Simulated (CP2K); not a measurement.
# A workflow on C3H5NSSi (SMILES C#C/C(S)=N\[SiH3]), part 2 of 2

CP2K 2026.2.

## (3) A structure relaxation at GFN1-xTB (run 2)

The input, molecule.pdb:

```
HETATM    1 C    MOL A   1      -0.571   1.510   1.698  1.00  0.00           C
HETATM    2 C    MOL A   1      -0.768   0.797   0.729  1.00  0.00           C
HETATM    3 C    MOL A   1      -0.988  -0.017  -0.455  1.00  0.00           C
HETATM    4 S    MOL A   1      -2.498  -0.070  -1.078  1.00  0.00           S
HETATM    5 N    MOL A   1      -0.004  -0.654  -0.999  1.00  0.00           N
HETATM    6 Si   MOL A   1       1.625  -0.687  -0.414  1.00  0.00          SI
HETATM    7 H    MOL A   1      -0.490   2.089   2.597  1.00  0.00           H
HETATM    8 H    MOL A   1      -3.063  -0.570   0.039  1.00  0.00           H
HETATM    9 H    MOL A   1       2.463  -1.583  -1.313  1.00  0.00           H
HETATM   10 H    MOL A   1       1.666  -1.236   0.949  1.00  0.00           H
HETATM   11 H    MOL A   1       2.159   0.685  -0.464  1.00  0.00           H
END
```

The input, molecule.inp:

```
&GLOBAL
  PROJECT molecule
  RUN_TYPE GEO_OPT
  PRINT_LEVEL LOW
&END GLOBAL
&FORCE_EVAL
  METHOD QS
  &DFT
    ! Quickstep
    &QS
      METHOD XTB
      EPS_DEFAULT 1.0E-10
      &XTB
        GFN_TYPE 1
        CHECK_ATOMIC_CHARGES F
      &END XTB
    &END QS
    ! isolated system
    &POISSON
      PERIODIC NONE
      POISSON_SOLVER ANALYTIC
    &END POISSON
    &SCF
      SCF_GUESS ATOMIC
      EPS_SCF 1.0E-06
      MAX_SCF 100
      &DIAGONALIZATION
        ALGORITHM STANDARD
      &END DIAGONALIZATION
      &MIXING
        METHOD BROYDEN_MIXING
        ALPHA 0.2
        NBUFFER 8
      &END MIXING
    &END SCF
    &PRINT
      &MOMENTS
        PERIODIC F
        REFERENCE COM
        MAX_MOMENT 1
      &END MOMENTS
      &MULLIKEN OFF
      &END MULLIKEN
      &HIRSHFELD OFF
      &END HIRSHFELD
    &END PRINT
  &END DFT
  ! atoms, cell and kinds
  &SUBSYS
    ! vacuum box
    &CELL
      ABC 21.5 19.7 19.9
      PERIODIC NONE
    &END CELL
    &TOPOLOGY
      COORD_FILE_NAME molecule.pdb
      COORD_FILE_FORMAT PDB
      CONN_FILE_FORMAT OFF
      &CENTER_COORDINATES
      &END CENTER_COORDINATES
    &END TOPOLOGY
  &END SUBSYS
&END FORCE_EVAL
&MOTION
  &GEO_OPT
    OPTIMIZER LBFGS
    MAX_ITER 100
    MAX_FORCE 4.5E-04
    RMS_FORCE 3.0E-04
  &END GEO_OPT
  &PRINT
    &TRAJECTORY
      &EACH
        GEO_OPT 1
      &END EACH
    &END TRAJECTORY
    &FORCES ON
      &EACH
        GEO_OPT 1
      &END EACH
    &END FORCES
    &RESTART OFF
    &END RESTART
    &RESTART_HISTORY OFF
    &END RESTART_HISTORY
  &END PRINT
&END MOTION
```

The run is started by

```console
$ OMP_NUM_THREADS=1 cp2k.psmp molecule.inp > molecule.out
```

Standard output:

```text
CP2K| version string:                                       CP2K version 2026.2
 CP2K| Input file name                                              molecule.inp

 GLOBAL| Basis set file name                                           BASIS_SET
 GLOBAL| Potential file name                                           POTENTIAL
 GLOBAL| Coordinate file name                                       molecule.pdb
 GLOBAL| Method name                                                        CP2K
 GLOBAL| Project name                                                   molecule
 GLOBAL| Run type                                                        GEO_OPT
 GLOBAL| FFT library                                                       FFTW3
 GLOBAL| Diagonalization library                                       ScaLAPACK
 GLOBAL| Global print level                                                  LOW
 GLOBAL| Total number of message passing processes                             1
 GLOBAL| Number of threads for this process                                    1
 GLOBAL| CPU model name                                                  UNKNOWN

 TOTAL NUMBERS AND MAXIMUM NUMBERS

  Total number of            - Atomic kinds:                                   5
                             - Atoms:                                         11
                             - Shell sets:                                    24
                             - Shells:                                        24
                             - Primitive Cartesian functions:                164
                             - Cartesian basis functions:                     46
                             - Spherical basis functions:                     44

  Maximum angular momentum of the orbital basis functions:                     2

 SCF PARAMETERS         Density guess:                                    ATOMIC
                        --------------------------------------------------------
                        max_scf:                                             100
                        max_scf_history:                                       0
                        max_diis:                                              4
                        --------------------------------------------------------
                        eps_scf:                                        1.00E-06
                        eps_scf_history:                                0.00E+00
                        eps_diis:                                       1.00E-01
                        eps_eigval:                                     1.00E-05
                        --------------------------------------------------------
                        level_shift [a.u.]:                             0.000000
                        --------------------------------------------------------
                        Mixing method:                            BROYDEN_MIXING
                                                charge density mixing in g-space
                        --------------------------------------------------------
                        No outer SCF

 *******************************************************************************
 ***                     STARTING GEOMETRY OPTIMIZATION                      ***
 ***                                 L-BFGS                                  ***
 *******************************************************************************

 L-BFGS| RUNNING THE L-BFGS-B CODE
 L-BFGS| Machine precision = 2.220D-16

 L-BFGS| N =           33    M =            5
 L-BFGS| This problem is unconstrained.

 L-BFGS| At X0         0 variables are exactly at the bounds

 --------------------------
 OPTIMIZATION STEP:      1
 --------------------------

 Extrapolation method: initial_guess

 Number of electrons:                                                         32
 Number of occupied orbitals:                                                 16
 Number of molecular orbitals:                                                16

 Number of orbital functions:                                                 44
 Number of independent orbital functions:                                     44

 SCF WAVEFUNCTION OPTIMIZATION

  Step     Update method      Time    Convergence         Total energy    Change
  ------------------------------------------------------------------------------
     1 NoMix/Diag. 0.20E+00    0.0     1.05726498       -17.5351977520 -1.75E+01
     2 Mixing/Diag.0.20E+00    0.0     1.28443688       -17.0909475246  4.44E-01
     3 Broy./Diag. 0.20E+00    0.0     1.04332885       -17.6318665789 -5.41E-01
     4 Broy./Diag. 0.20E+00    0.0     0.30676994       -17.4342491753  1.98E-01
[... 62 lines left out ...]
 TB_DIPOLE| Dipole type                                             non-periodic
[... 98 lines left out ...]
 TB_DIPOLE| Dipole type                                             non-periodic
[... 120 lines left out ...]
 TB_DIPOLE| Dipole type                                             non-periodic
[... 31 lines left out ...]
 OPT| RMS gradient is converged                                               NO
[... 72 lines left out ...]
 TB_DIPOLE| Derivative [a.u.]       0.00000000       0.00000000       0.00000000
[... 113 lines left out ...]
  Repulsive potential energy:                                   0.24910264655782
[... 30 lines left out ...]
 OPT| Convergence limit for RMS step size                           0.0015000000
[... 67 lines left out ...]
  Total energy:                                               -17.71383352974890
[... 32 lines left out ...]
 OPT| Convergence limit for RMS gradient                            0.0003000000
[... 61 lines left out ...]
 TB_DIPOLE| Moment [Debye]         -1.10723689       0.65057475       1.89769780
[... 74 lines left out ...]
  Core Hamiltonian energy:                                    -17.99343988291024
[... 28 lines left out ...]
 OPT| Maximum step size is converged                                          NO
[... 62 lines left out ...]
  Dispersion energy:                                           -0.00502206586011
[... 32 lines left out ...]
 OPT| Maximum gradient is converged                                           NO
[... 74 lines left out ...]
 TB_DIPOLE| Moment [a.u.]          -0.46505264       0.23947720       0.69158920
[... 81 lines left out ...]
  *** SCF run converged in    30 steps ***
[... 29 lines left out ...]
 OPT| Convergence limit for maximum step size                       0.0030000000
[... 58 lines left out ...]
  DFTB3 3rd order energy:                                       0.00193933904580
[... 32 lines left out ...]
 OPT| Convergence limit for maximum gradient                        0.0004500000
[... 83 lines left out ...]
 TB_DIPOLE| Dipole type                                             non-periodic
[... 31 lines left out ...]
 OPT| RMS gradient is converged                                               NO
[... 69 lines left out ...]
 TB_DIPOLE| Derivative [a.u.]       0.00000000       0.00000000       0.00000000
[... 82 lines left out ...]
  Repulsive potential energy:                                   0.26624203246671
[... 30 lines left out ...]
 OPT| Convergence limit for RMS step size                           0.0015000000
[... 63 lines left out ...]
  Total energy:                                               -17.73619323007756
[... 32 lines left out ...]
 OPT| Convergence limit for RMS gradient                            0.0003000000
[... 51 lines left out ...]
 TB_DIPOLE| Moment [Debye]         -2.46458501       1.14940636       0.96612957
[... 72 lines left out ...]
  Core Hamiltonian energy:                                    -18.02102492942356
[... 28 lines left out ...]
 OPT| Maximum step size is converged                                          NO
[... 61 lines left out ...]
  Dispersion energy:                                           -0.00470526185816
[... 32 lines left out ...]
 OPT| Maximum gradient is converged                                           NO
[... 58 lines left out ...]
 TB_DIPOLE| Moment [a.u.]          -0.97061505       0.44182619       0.37950215
[... 75 lines left out ...]
  *** SCF run converged in    24 steps ***
[... 29 lines left out ...]
 OPT| Convergence limit for maximum step size                       0.0030000000
[... 61 lines left out ...]
  DFTB3 3rd order energy:                                       0.00180633713454
[... 32 lines left out ...]
 OPT| Convergence limit for maximum gradient                        0.0004500000
[... 60 lines left out ...]
 TB_DIPOLE| Ref. Point [Bohr]      20.16808743      17.86868193      17.33009213
[... 49 lines left out ...]
  Step     Update method      Time    Convergence         Total energy    Change
[... 50 lines left out ...]
 OPT| Total energy [hartree]                                      -17.7362403945
[... 80 lines left out ...]
  Electronic energy:                                            0.02267023222771
[... 30 lines left out ...]
 OPT| RMS step size is converged                                              NO
[... 62 lines left out ...]
 TB_DIPOLE| Dipole type                                             non-periodic
[... 31 lines left out ...]
 OPT| RMS gradient is converged                                               NO
[... 13 lines left out ...]
 Number of orbital functions:                                                 44
 Number of independent orbital functions:                                     44

 SCF WAVEFUNCTION OPTIMIZATION

  Step     Update method      Time    Convergence         Total energy    Change
  ------------------------------------------------------------------------------
     1 NoMix/Diag. 0.20E+00    0.0     0.00352143       -17.7361997446 -1.77E+01
     2 Mixing/Diag.0.20E+00    0.0     0.41376140       -17.7399062156 -3.71E-03
     3 Broy./Diag. 0.20E+00    0.0     0.40303300       -17.7623127044 -2.24E-02
     4 Broy./Diag. 0.20E+00    0.0     0.00593370       -17.7398525124  2.25E-02
     5 Broy./Diag. 0.20E+00    0.0     0.00245797       -17.7381264615  1.73E-03
     6 Broy./Diag. 0.20E+00    0.0     0.00708614       -17.7380887403  3.77E-05
     7 Broy./Diag. 0.20E+00    0.0     0.00024261       -17.7366469089  1.44E-03
     8 Broy./Diag. 0.20E+00    0.0     0.00091536       -17.7365056790  1.41E-04
     9 Broy./Diag. 0.20E+00    0.0     0.00003442       -17.7362437925  2.62E-04
    10 Broy./Diag. 0.20E+00    0.0     0.00027758       -17.7362405278  3.26E-06
    11 Broy./Diag. 0.20E+00    0.0     0.00010376       -17.7362649781 -2.45E-05
    12 Broy./Diag. 0.20E+00    0.0     0.00012487       -17.7362597172  5.26E-06
    13 Broy./Diag. 0.20E+00    0.0     0.00005891       -17.7362585268  1.19E-06
    14 Broy./Diag. 0.20E+00    0.0     0.00002557       -17.7362573026  1.22E-06
    15 Broy./Diag. 0.20E+00    0.0     0.00004100       -17.7362559903  1.31E-06
    16 Broy./Diag. 0.20E+00    0.0     0.00001024       -17.7362528625  3.13E-06
    17 Broy./Diag. 0.20E+00    0.0     0.00002689       -17.7362551701 -2.31E-06
    18 Broy./Diag. 0.20E+00    0.0     0.00000616       -17.7362577889 -2.62E-06
    19 Broy./Diag. 0.20E+00    0.0     0.00001792       -17.7362536967  4.09E-06
    20 Broy./Diag. 0.20E+00    0.0     0.00000386       -17.7362484296  5.27E-06
    21 Broy./Diag. 0.20E+00    0.0     0.00000490       -17.7362485484 -1.19E-07
    22 Broy./Diag. 0.20E+00    0.0     0.00000227       -17.7362486771 -1.29E-07
    23 Broy./Diag. 0.20E+00    0.0     0.00000158       -17.7362489256 -2.48E-07
    24 Broy./Diag. 0.20E+00    0.0     0.00000092       -17.7362490566 -1.31E-07

  *** SCF run converged in    24 steps ***

  Core Hamiltonian energy:                                    -18.02142652940927
  Repulsive potential energy:                                   0.26541628516565
  Electronic energy:                                            0.02266252110150
  DFTB3 3rd order energy:                                       0.00180612364802
  Dispersion energy:                                           -0.00470745710505
  Correction for halogen bonding:                               0.00000000000000

  Total energy:                                               -17.73624905659916

 TB_DIPOLE| Dipole type                                             non-periodic
 TB_DIPOLE| Ref. Point [Bohr]      20.17667619      17.87111442      17.33262313
 TB_DIPOLE| Moment [a.u.]          -0.97001724       0.43697823       0.37842942
 TB_DIPOLE| Moment [Debye]         -2.46553766       1.11068776       0.96187156
 TB_DIPOLE| Derivative [a.u.]       0.00000000       0.00000000       0.00000000

 ENERGY| Total FORCE_EVAL ( QS ) energy [hartree]            -17.736248918675233

 L-BFGS| At iterate  100    f= -1.77362D+01    |proj g|=  5.51172D-04

 OPT| **************************************************************************
 OPT| Step number                                                            100
 OPT| Optimization method                                                  LBFGS
 OPT| Total energy [hartree]                                      -17.7362489187
 OPT| Effective energy change [hartree]                            -0.0000043159
 OPT| Decrease in energy                                                     YES
 OPT| Used time [s]                                                        0.041
 OPT|
 OPT| Maximum step size                                             0.0052635105
 OPT| Convergence limit for maximum step size                       0.0030000000
 OPT| Maximum step size is converged                                          NO
 OPT|
 OPT| RMS step size                                                 0.0018321558
 OPT| Convergence limit for RMS step size                           0.0015000000
 OPT| RMS step size is converged                                              NO
 OPT|
 OPT| Maximum gradient                                              0.0005511724
 OPT| Convergence limit for maximum gradient                        0.0004500000
 OPT| Maximum gradient is converged                                           NO
 OPT|
 OPT| RMS gradient                                                  0.0001943445
 OPT| Convergence limit for RMS gradient                            0.0003000000
 OPT| RMS gradient is converged                                              YES
 OPT| **************************************************************************
 OPT| Estimated peak process memory after this step [MiB]                    153

 *** MAXIMUM NUMBER OF OPTIMIZATION STEPS REACHED ***
 ***        EXITING GEOMETRY OPTIMIZATION         ***

 write_final_structure: Optimization not yet converged, writing XYZ file anyway:
  molecule-FINAL-1_100.xyz

 write_final_structure: Optimization not yet converged, writing CIF file anyway:
  molecule-FINAL-1_100.cif

 write_final_structure: Done!

 MEMORY| Estimated peak process memory [MiB]                                 153

 -------------------------------------------------------------------------------
 -                                                                             -
 -                                T I M I N G                                  -
 -                                                                             -
 -------------------------------------------------------------------------------
 SUBROUTINE                       CALLS  ASD         SELF TIME        TOTAL TIME
                                MAXIMUM       AVERAGE  MAXIMUM  AVERAGE  MAXIMUM
 CP2K                                 1  1.0    0.005    0.005    5.133    5.133
 cp_geo_opt                           1  2.0    0.000    0.000    5.049    5.049
 geoopt_lbfgs                         1  3.0    0.003    0.003    5.049    5.049
 cp_opt_gopt_step                   100  4.0    0.015    0.015    5.045    5.045
 cp_eval_at                         109  5.0    0.014    0.014    5.006    5.006
 qs_forces                          109  6.0    0.009    0.009    4.990    4.990
 qs_energies                        109  7.0    0.004    0.004    4.715    4.715
 scf_env_do_scf                     109  8.0    0.004    0.004    4.078    4.078
 scf_env_do_scf_inner_loop         3054  9.0    0.137    0.137    4.073    4.073
 qs_scf_new_mos                    3054 10.0    0.022    0.022    3.025    3.025
 cp_dbcsr_plus_fm_fm_t             3272 11.9    0.024    0.024    1.571    1.571
 calculate_dm_sparse               3163 11.0    0.006    0.006    1.522    1.522
 dbcsr_multiply_generic            3694 12.9    0.100    0.100    1.381    1.381
 eigensolver                       3055 11.0    0.171    0.171    1.055    1.055
 cp_fm_syevd                       3055 12.0    0.765    0.765    0.770    0.770
 -------------------------------------------------------------------------------

 -------------------------------------------------------------------------------
```

It took 5.4 s on 1 thread of Arm Neoverse V1, shared host.

The iterations ended before the threshold was met.

## (4) What came out

This closing draws on all 2 parts.

```
                                                  quantity                      value
                  run 1, GFN1-xTB: total energy at the end               -17.73908 Eh
run 1, GFN1-xTB: dipole moment (from atomic charges alone)                     1.58 D
                        run 1, GFN1-xTB: dispersion energy              -12.46 kJ/mol
                                           run 2, GFN1-xTB  no result (not converged)
```

The dipole (run 1, GFN1-xTB) comes from point charges on the atoms alone, without atomic dipoles, so it is partial. The optimisation (run 1, GFN1-xTB) took 58 steps and changed the energy by -0.576 eV. 1 of the 2 runs did not end normally.
